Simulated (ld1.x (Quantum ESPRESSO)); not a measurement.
# Pseudopotential generation for Cs: PAW, LDA (PW92)

Do these settings give a usable potential? It is generated, then checked for transferability, scattering, ghosts and hardness.

Method: ld1.x (Quantum ESPRESSO) 7.5, LDA (PW92), scalar-relativistic.

### Step 1. Starting point

The settings as typed:

| Quantity | Value |
| --- | --- |
| element | caesium (Cs, Z = 55) |
| type | PAW |
| frozen core | [Kr] 4d10 |
| valence charge | 9 |
| reference configuration | 5s2 5p6 5d0 6s0 6p0 (charge +1) |
| partial waves | 5s (bound): rcut 2.20, rcutus 2.40 bohr; 6s (bound, empty): rcut 2.20, rcutus 2.40 bohr; 5p (bound): rcut 2.65, rcutus 3.35 bohr; 6p (bound, empty): rcut 2.65, rcutus 3.35 bohr; 5d (bound, empty): rcut 3.75, rcutus 4.60 bohr; 5d channel at 0.05 Ry: rcut 3.75, rcutus 4.60 bohr; 4f channel at 0.25 Ry: rc 4.50 bohr |
| local potential | the f channel |
| core correction | Bessel-smoothed model core inside 2.20 bohr |
| augmentation charge | BESSEL, radius 1.60 bohr |

### Step 2. Generating the potential

Input file Cs.in:

```
 &input
   title='Cs', zed=55., rel=1, dft='PW', iswitch=3,
   config='[Xe] 4f-2 5d0 6s0 6p0',
   nld=4, rlderiv=5.00, eminld=-4.0, emaxld=5.0, deld=0.02
 /
 &inputp
   pseudotype=3, lpaw=.true., tm=.true., lloc=3,
   nlcc=.true., new_core_ps=.true., rcore=2.20,
   which_augfun='BESSEL', rmatch_augfun=1.60,
   file_pseudopw='Cs.UPF', file_wfcaegen='ae.wfc', file_wfcncgen='nc.wfc', file_beta='beta', file_chi='chi', file_wfcusgen='us.wfc'
 /
7
5S  1  0   2.00   0.00  2.20  2.40  0.0
6S  2  0   0.00   0.00  2.20  2.40  0.0
5P  2  1   6.00   0.00  2.65  3.35  0.0
6P  3  1   0.00   0.00  2.65  3.35  0.0
5D  3  2   0.00   0.00  3.75  4.60  0.0
5D  3  2   0.00   0.05  3.75  4.60  0.0
4F  4  3  -2.00   0.25  4.50  4.50  0.0
 &test
   configts(1)='5s2 5p6 5d0 6s0 6p0'
 /
```

Started as:

```console
$ ld1.x < Cs.in > Cs.out
```

What the program wrote to Cs.out (without the banner and most projector matrices):

```text
     Program LD1 v.7.5
     --------------------------- All-electron run ----------------------------

     Cs
     scalar relativistic calculation

     atomic number is 55.00
     dft =PW   lsd =0 sic =0 latt =0  beta=0.20 tr2=1.0E-14
     Exchange-correlation= PW
                           (   1   4   0   0   0   0   0)
     mesh =1251 r(mesh) = 101.25750 a.u. xmin = -7.00 dx = 0.01250
     1 Ry =  13.60569312 eV, c = 137.03599908

     n l     nl                  e(Ry)          e(Ha)          e(eV)
     1 0     1S 1( 2.00)     -2628.8201     -1314.4101    -35766.9201
     2 0     2S 1( 2.00)      -412.7630      -206.3815     -5615.9269
     2 1     2P 1( 6.00)      -370.5048      -185.2524     -5040.9750
     3 0     3S 1( 2.00)       -86.0851       -43.0426     -1171.2480
     3 1     3P 1( 6.00)       -72.4849       -36.2425      -986.2079
     4 0     4S 1( 2.00)       -16.5401        -8.2700      -225.0389
     4 1     4P 1( 6.00)       -12.1862        -6.0931      -165.8019
     3 2     3D 1(10.00)       -52.4672       -26.2336      -713.8524
     5 0     5S 1( 2.00)        -2.3653        -1.1826       -32.1812
     5 1     5P 1( 6.00)        -1.3839        -0.6920       -18.8289
     4 2     4D 1(10.00)        -5.8482        -2.9241       -79.5693
     5 2     5D 1( 0.00)        -0.3285        -0.1643        -4.4697
     6 0     6S 1( 0.00)        -0.4150        -0.2075        -5.6465
     6 1     6P 1( 0.00)        -0.2456        -0.1228        -3.3412

     final scf error:  1.6E-16 reached in  28 iterations

     Etot =  -15561.372611 Ry,   -7780.686306 Ha, -211723.260322 eV

     Ekin =   16392.044824 Ry,    8196.022412 Ha,  223025.131527 eV
     Encl =  -37648.920686 Ry,  -18824.460343 Ha, -512239.661265 eV
     Eh   =    6067.001382 Ry,    3033.500691 Ha,   82545.758982 eV
     Exc  =    -371.498131 Ry,    -185.749066 Ha,   -5054.489567 eV

     normalization and overlap integrals

     s(1S/1S) =  1.000000  <r> =   0.0261  <r2> =    0.0009  r(max) =   0.0169
     s(2S/2S) =  1.000000  <r> =   0.1122  <r2> =    0.0149  r(max) =   0.0947
     s(2P/2P) =  1.000000  <r> =   0.0982  <r2> =    0.0118  r(max) =   0.0765
     s(3S/3S) =  1.000000  <r> =   0.2995  <r2> =    0.1025  r(max) =   0.2739
     s(3P/3P) =  1.000000  <r> =   0.2973  <r2> =    0.1025  r(max) =   0.2672
     s(4S/4S) =  1.000000  <r> =   0.6950  <r2> =    0.5455  r(max) =   0.6409
     s(4P/4P) =  1.000000  <r> =   0.7399  <r2> =    0.6232  r(max) =   0.6738
     s(3D/3D) =  1.000000  <r> =   0.2737  <r2> =    0.0885  r(max) =   0.2215
     s(5S/5S) =  1.000000  <r> =   1.7333  <r2> =    3.3883  r(max) =   1.5375
     s(5P/5P) =  1.000000  <r> =   2.0686  <r2> =    4.8752  r(max) =   1.7641
     s(4D/4D) =  1.000000  <r> =   0.8374  <r2> =    0.8169  r(max) =   0.7172
     s(5D/5D) =  1.000000  <r> =   3.6370  <r2> =   15.6784  r(max) =   2.8368
     s(6S/6S) =  1.000000  <r> =   4.6334  <r2> =   24.1722  r(max) =   4.0762
     s(6P/6P) =  1.000000  <r> =   6.0850  <r2> =   42.0739  r(max) =   5.2340

     ------------------------ End of All-electron run ------------------------

     --------------------- Generating PAW atomic setup --------------------

      Generating local pot.: lloc=3, matching radius rcloc =   4.5000

      Computing core charge for nlcc:

       r > 2.21 : true rho core
      Core charge pseudized with two Bessel functions
      Integrated core pseudo-charge :   1.48
      Wfc-us  5S rcutus= 2.381  Estimated cut-off energy=     9.27 Ry
      Wfc-us  6S rcutus= 2.381  Estimated cut-off energy=    17.51 Ry
      Wfc-us  5P rcutus= 3.379  Estimated cut-off energy=     7.50 Ry
      Wfc-us  6P rcutus= 3.379  Estimated cut-off energy=    14.09 Ry
      Wfc-us  5D rcutus= 4.562  Estimated cut-off energy=     5.60 Ry
      Wfc-us  5D rcutus= 4.562  Estimated cut-off energy=     9.46 Ry

     Required augmentation: BESSEL   radius:    1.600000
     Suggested rho cutoff for augmentation:  38.00 Ry

     Estimated PAW energy = -403.091736 Ryd

     The PAW screened D coefficients
    11.79965     6.45552     0.00000     0.00000     0.00000     0.00000
     6.45552     2.46006     0.00000     0.00000     0.00000     0.00000
     0.00000     0.00000    -2.65933     0.68780     0.00000     0.00000
     0.00000     0.00000     0.68780     1.48984     0.00000     0.00000
     0.00000     0.00000     0.00000     0.00000    -1.28921    -1.46989
     0.00000     0.00000     0.00000     0.00000    -1.46989    -1.48597

     The PAW descreened D coefficients (US)
    -2.77478     0.78477     0.00000     0.00000     0.00000     0.00000
     0.78477     0.19614     0.00000     0.00000     0.00000     0.00000
     0.00000     0.00000     1.48109    -3.24521     0.00000     0.00000
     0.00000     0.00000    -3.24521    -3.47374     0.00000     0.00000
     0.00000     0.00000     0.00000     0.00000     2.79592    -0.41625
     0.00000     0.00000     0.00000     0.00000    -0.41625    -2.58665

     ------------------- End of pseudopotential generation -------------------

     [... the all-electron block is printed once more ...]


     Computing logarithmic derivative in   5.01000
     Computing logarithmic derivative in   5.01000
     Computing the partial wave expansion
     R is outside the sphere for l=    0 j= 0.00
     R is outside the sphere for l=    0 j= 0.00
     R is outside the sphere for l=    1 j= 0.00
     R is outside the sphere for l=    1 j= 0.00
     R is outside the sphere for l=    2 j= 0.00
     R is outside the sphere for l=    2 j= 0.00
       no projector for channel:   3

     ---------------------- Testing the pseudopotential ----------------------

     Cs
     scalar relativistic calculation

     atomic number is 55.00   valence charge is  9.00
     dft = SLA  PW   NOGX NOGC   lsd =0 sic =0 latt =0  beta=0.20 tr2=1.0E-14
     mesh =1251 r(mesh) = 101.25750 xmin = -7.00 dx = 0.01250

     n l     nl             e AE (Ry)        e PS (Ry)    De AE-PS (Ry)
     1 0     5S   1( 2.00)       -2.36527       -2.36527       -0.00000
     2 1     5P   1( 6.00)       -1.38390       -1.38390       -0.00000
     3 2     5D   1( 0.00)       -0.32852       -0.32852        0.00000
     2 0     6S   1( 0.00)       -0.41501       -0.41501        0.00000
     3 1     6P   1( 0.00)       -0.24557       -0.24557       -0.00000

     eps = 9.4E-15  iter =  1

     Etot =  -15561.372611 Ry,   -7780.686306 Ha, -211723.260322 eV
     Etotps =  -403.091739 Ry,    -201.545869 Ha,   -5484.342496 eV

     Ekin =      74.328937 Ry,      37.164468 Ha,    1011.296706 eV
     Encl =    -134.997871 Ry,     -67.498936 Ha,   -1836.739611 eV
     Ehrt =      29.075328 Ry,      14.537664 Ha,     395.589989 eV
     Ecxc =    -371.498132 Ry,    -185.749066 Ha,   -5054.489581 eV
     (Ecc =      -1.061147 Ry,      -0.530573 Ha,     -14.437639 eV)

     ---------------------- End of pseudopotential test ----------------------
```

Wall time 2.7 s (1 thread of Neoverse-V2, shared host). This counts the later configuration tests of the new file too.

Partial waves on a coarse radial grid (AE all-electron, PS pseudo):

```tsv
r (bohr)	5s AE	5s PS	6p AE	6p PS
0.230	0.3144	0.3359	0.0847	0.0352
0.460	-0.3846	0.6347	-0.0997	0.1308
0.690	-0.3136	0.8662	-0.1030	0.2603
0.920	0.2320	1.0118	0.0296	0.3881
1.150	0.6619	1.0675	0.1518	0.4804
1.380	0.8615	1.0430	0.2171	0.5146
1.610	0.8879	0.9584	0.2272	0.4840
1.840	0.8165	0.8386	0.1966	0.3986
2.070	0.7027	0.7068	0.1400	0.2790
2.300	0.5797	0.5798	0.0693	0.1494
2.530	0.4646	0.4646	-0.0069	0.0290
2.760	0.3646	0.3646	-0.0829	-0.0720
2.990	0.2818	0.2818	-0.1548	-0.1533
3.220	0.2151	0.2151	-0.2202	-0.2202
3.450	0.1626	0.1626	-0.2778	-0.2778
3.680	0.1219	0.1219	-0.3269	-0.3269
3.910	0.0908	0.0908	-0.3676	-0.3676
4.140	0.0673	0.0673	-0.4001	-0.4001
4.370	0.0496	0.0496	-0.4249	-0.4249
4.600	0.0364	0.0364	-0.4427	-0.4427
4.830	0.0267	0.0267	-0.4543	-0.4543
5.060	0.0195	0.0195	-0.4603	-0.4603
5.290	0.0142	0.0142	-0.4617	-0.4617
5.520	0.0103	0.0103	-0.4589	-0.4589
5.750	0.0074	0.0074	-0.4528	-0.4528
5.980	0.0054	0.0054	-0.4439	-0.4439
```

### Step 3. Transferability test

Input file Cs.test.in:

```
 &input
   title='Cs', zed=55., rel=1, dft='PW', iswitch=2,
   config='[Xe] 4f-2 5d0 6s0 6p0'
 /
 &test
   file_pseudo='Cs.UPF', nconf=10,
   configts(1)='5s2 5p6 5d0 6s0 6p0',
   configts(2)='5s2 5p6 5d0 6s1 6p0',
   configts(3)='5s2 5p6 5d0 6s0.5 6p0',
   configts(4)='5s2 5p6 5d0 6s0 6p1',
   configts(5)='5s2 5p6 5d1 6s0 6p0',
   configts(6)='5s1 5p6 5d0 6s1 6p0',
   configts(7)='5s2 5p6 5d0.5 6s0.5 6p0',
   configts(8)='5s2 5p5 5d0 6s1 6p0',
   configts(9)='5s2 5p6 5d0 6s1 6p0', lsdts(9)=1,
   configts(10)='5s2 5p6 5d0 6s0.5 6p0', lsdts(10)=1
 /
```

Started as:

```console
$ ld1.x < Cs.test.in > Cs.test.out
```

Cs.test.out, the pseudopotential blocks, each with the warnings that came before it:

```text
     ---------------------- Testing the pseudopotential ----------------------

     Cs
     scalar relativistic calculation

     atomic number is 55.00   valence charge is  9.00
     dft =SLA  PW   NOGX NOGC   lsd =0 sic =0 latt =0  beta=0.20 tr2=1.0E-14
     mesh =1251 r(mesh) = 101.25750 xmin = -7.00 dx = 0.01250

     n l     nl             e AE (Ry)        e PS (Ry)    De AE-PS (Ry)
     1 0     5S   1( 2.00)       -2.36527       -2.36527       -0.00000
     2 1     5P   1( 6.00)       -1.38390       -1.38390       -0.00000
     3 2     5D   1( 0.00)       -0.32852       -0.32852        0.00000
     2 0     6S   1( 0.00)       -0.41501       -0.41501        0.00000
     3 1     6P   1( 0.00)       -0.24557       -0.24557       -0.00000

     eps = 9.4E-15  iter =  1

     Etot =  -15561.372611 Ry,   -7780.686306 Ha, -211723.260322 eV
     Etotps =  -403.091739 Ry,    -201.545869 Ha,   -5484.342496 eV

     Ekin =      74.328937 Ry,      37.164468 Ha,    1011.296706 eV
     Encl =    -134.997871 Ry,     -67.498936 Ha,   -1836.739611 eV
     Ehrt =      29.075328 Ry,      14.537664 Ha,     395.589989 eV
     Ecxc =    -371.498132 Ry,    -185.749066 Ha,   -5054.489581 eV
     (Ecc =      -1.061147 Ry,      -0.530573 Ha,     -14.437639 eV)

     ---------------------- End of pseudopotential test ----------------------

     Warning: n=1, l=0 expected 0 nodes, found 1
     ---------------------- Testing the pseudopotential ----------------------

     Cs
     [...]
     n l     nl             e AE (Ry)        e PS (Ry)    De AE-PS (Ry)
     1 0     5S   1( 2.00)       -1.97699       -1.97071       -0.00628  !
     2 1     5P   1( 6.00)       -1.00003       -0.99410       -0.00592  !
     3 2     5D   1( 0.00)       -0.03513       -0.03288       -0.00225
     2 0     6S   1( 1.00)       -0.16354       -0.15938       -0.00416
     3 1     6P   1( 0.00)       -0.05732       -0.05763        0.00031

     eps = 4.2E-15  iter = 29

     Etot =  -15561.666360 Ry,   -7780.833180 Ha, -211727.256974 eV
     Etotps =  -403.383258 Ry,    -201.691629 Ha,   -5488.308820 eV
     dEtot_ae =      -0.293748 Ry
     dEtot_ps =      -0.291519 Ry,   Delta E=      -0.002229 Ry

     [...]
     ---------------------- End of pseudopotential test ----------------------

     ---------------------- Testing the pseudopotential ----------------------

     Cs
     [...]
     n l     nl             e AE (Ry)        e PS (Ry)    De AE-PS (Ry)
     1 0     5S   1( 2.00)       -2.15947       -2.15671       -0.00276
     2 1     5P   1( 6.00)       -1.18090       -1.17816       -0.00274
     3 2     5D   1( 0.00)       -0.17521       -0.17342       -0.00179
     2 0     6S   1( 0.50)       -0.29451       -0.29214       -0.00237
     3 1     6P   1( 0.00)       -0.16224       -0.16195       -0.00029

     eps = 9.5E-15  iter = 12

     Etot =  -15561.552183 Ry,   -7780.776092 Ha, -211725.703526 eV
     Etotps =  -403.270790 Ry,    -201.635395 Ha,   -5486.778611 eV
     dEtot_ae =      -0.179572 Ry
     dEtot_ps =      -0.179051 Ry,   Delta E=      -0.000521 Ry

     [...]
     ---------------------- End of pseudopotential test ----------------------

     ---------------------- Testing the pseudopotential ----------------------

     Cs
     [...]
     n l     nl             e AE (Ry)        e PS (Ry)    De AE-PS (Ry)
     1 0     5S   1( 2.00)       -2.07106       -2.07371        0.00265
     2 1     5P   1( 6.00)       -1.09156       -1.09303        0.00147
     3 2     5D   1( 0.00)       -0.08939       -0.08935       -0.00004
     2 0     6S   1( 0.00)       -0.20886       -0.20817       -0.00069
     3 1     6P   1( 1.00)       -0.09721       -0.09777        0.00055

     eps = 7.8E-15  iter = 31

     Etot =  -15561.558049 Ry,   -7780.779025 Ha, -211725.783332 eV
     Etotps =  -403.277696 Ry,    -201.638848 Ha,   -5486.872579 eV
     dEtot_ae =      -0.185438 Ry
     dEtot_ps =      -0.185958 Ry,   Delta E=       0.000520 Ry

     [...]
     ---------------------- End of pseudopotential test ----------------------

     Warning: convergence not achieved
     Warning: n=2, l=1 expected 0 nodes, found 1
     ---------------------- Testing the pseudopotential ----------------------

     Cs
     [...]
     n l     nl             e AE (Ry)        e PS (Ry)    De AE-PS (Ry)
     1 0     5S   1( 2.00)       -1.98166       -1.96397       -0.01769  !
     2 1     5P   1( 6.00)       -1.00628       -0.99240       -0.01388  !
     3 2     5D   1( 1.00)       -0.04562       -0.04355       -0.00207
     2 0     6S   1( 0.00)       -0.17021       -0.16565       -0.00456
     3 1     6P   1( 0.00)       -0.07063       -0.06902       -0.00161

     eps = 7.4E+01  iter =201

     Etot =  -15561.539845 Ry,   -7780.769922 Ha, -211725.535647 eV
     Etotps =  -372.328349 Ry,    -186.164175 Ha,   -5065.785259 eV
     dEtot_ae =      -0.167233 Ry
     dEtot_ps =      30.763390 Ry,   Delta E=     -30.930623 Ry

     [...]
     ---------------------- End of pseudopotential test ----------------------
```

6 tests gave no usable energy difference (5s2 5p6 5d1 6s0 6p0; 5s1 5p6 5d0 6s1 6p0; 5s2 5p6 5d0.5 6s0.5 6p0; 5s2 5p5 5d0 6s1 6p0); the test run stopped with "negative rho".

Energies count from the reference configuration 5s2 5p6 5d0 6s0 6p0; the error is all-electron less pseudo. A star marks tests that logged a warning.

```tsv
valence configuration	charge	ΔE all-electron (eV)	error AE − PS (meV)
5s2 5p6 5d0 6s1 6p0 *	0	-3.997	-30
5s2 5p6 5d0 6s0.5 6p0	+0.5	-2.443	-7.1
5s2 5p6 5d0 6s0 6p1	0	-2.523	+7.1
```

### Step 4. Scattering by logarithmic derivatives

Taken from the files of the generation run. The phase is arctan(r·u′/u) with u = r·R, unwrapped, with energies in Ry. A pole is an energy at which the radial function vanishes at the test radius. The pseudo phase is shifted by a multiple of π to meet the all-electron one at the reference energy. Levels narrower than the energy grid can be missing from the poles. Left out: p, where the overlap operator is not positive , so their phases aren't trusted. The last column is the largest difference on the grid between −1 and +1 Ry.

| channel | radius (bohr) | reference (Ry) | poles AE | poles PS | window around the reference with phases within 0.05 rad (Ry) | largest difference near zero (rad) |
| --- | --- | --- | --- | --- | --- | --- |
| s | 5.01 | -0.42 | -2.37, 0.04, 2.49 | -2.37, 0.20 | below 0.1 | 0.263 |
| d | 5.01 | -0.33 | -0.17, 1.52, 4.30 | -0.17, 1.79 | below 0.5 | 0.118 |
| f | 5.01 | 0.25 | 0.24, 1.15, 3.13 | 0.12, 0.25 | 0.2 to 0.2 | 2.963 |

Phases (rad) along the scan:

```tsv
E (Ry)	f AE	f PS	s AE	s PS
-4.00	1.471	1.468	1.463	1.469
-3.52	1.464	1.460	1.455	1.461
-3.04	1.456	1.449	1.444	1.451
-2.56	1.446	1.434	1.427	1.436
-2.08	1.432	1.411	-1.732	-1.721
-1.60	1.413	1.364	-1.769	-1.754
-1.12	1.382	1.213	-1.849	-1.825
-0.64	1.321	-0.920	-2.298	-2.251
-0.16	1.101	-1.510	-4.586	-4.559
0.32	-1.773	-4.736	-4.815	-4.736
0.80	-4.489	-4.778	-5.062	-4.800
1.28	-4.758	-4.811	-7.188	-4.849
1.76	-5.021	-4.844	-7.718	-4.909
2.24	-7.485	-4.889	-7.821	-5.010
2.72	-7.780	-4.963	-7.880	-5.257
3.20	-7.863	-5.135	-7.941	-6.261
3.68	-7.937	-5.870	-8.069	-7.326
4.16	-8.125	-7.293	-9.545	-7.586
4.64	-10.551	-7.613	-10.805	-7.685
```

### Step 5. Plane-wave convergence, by spherical Bessel functions

This step uses the generator's waves and projectors in a separate script. Basis: spherical Bessel functions vanishing at 20 bohr, q² up to the cutoff; potential fixed at the reference.

No cutoffs are read. The overlap operator is not positive in p (lowest eigenvalue -1.467), so the test is not defined there. Ghost test: ghost states, bound below the all-electron valence or empty levels of the same l: s at -139.0 eV, d at -109.4 eV, s at -85.8 eV, f at -6.9 eV (p not tested).

### Step 6. Summary of results

```
                                                quantity                                                                                value
                                                 cutoffs                                                                       not determined
                                            bound ghosts                      s at -138.97 eV, d at -109.37 eV, s at -85.82 eV, f at -6.88 eV
                            largest test error (AE − PS)  -30 meV, for 5s2 5p6 5d0 6s1 6p0 (one of 2 tests with a warning) (6 tests unsolved)
largest phase difference near zero energy, channels read                                                                            2.963 rad
         lowest eigenvalue of the overlap (Bessel basis)                                                                           -1.467 (p)
```

What this shows: A bound ghost (s, d, f) makes it unfit for use: electrons can fall into a state that the atom doesn't have. The overlap operator is not positive definite in p, so a plane-wave run would break down once the basis is large enough. The worst unpolarised test, 5s2 5p6 5d0 6s1 6p0, is off by 30 meV on 4.0 eV; by total energies transferability rates as fair where solved. The test run broke off, so later configurations gave nothing; the verdict rests on few tests. No cutoffs are read. Near zero energy the largest phase difference among the channels read is 2.96 rad, in the f channel. A step near π is an extra or missing state, not a misfit of shape. These are tests on the free atom; a crystal test is still owed.
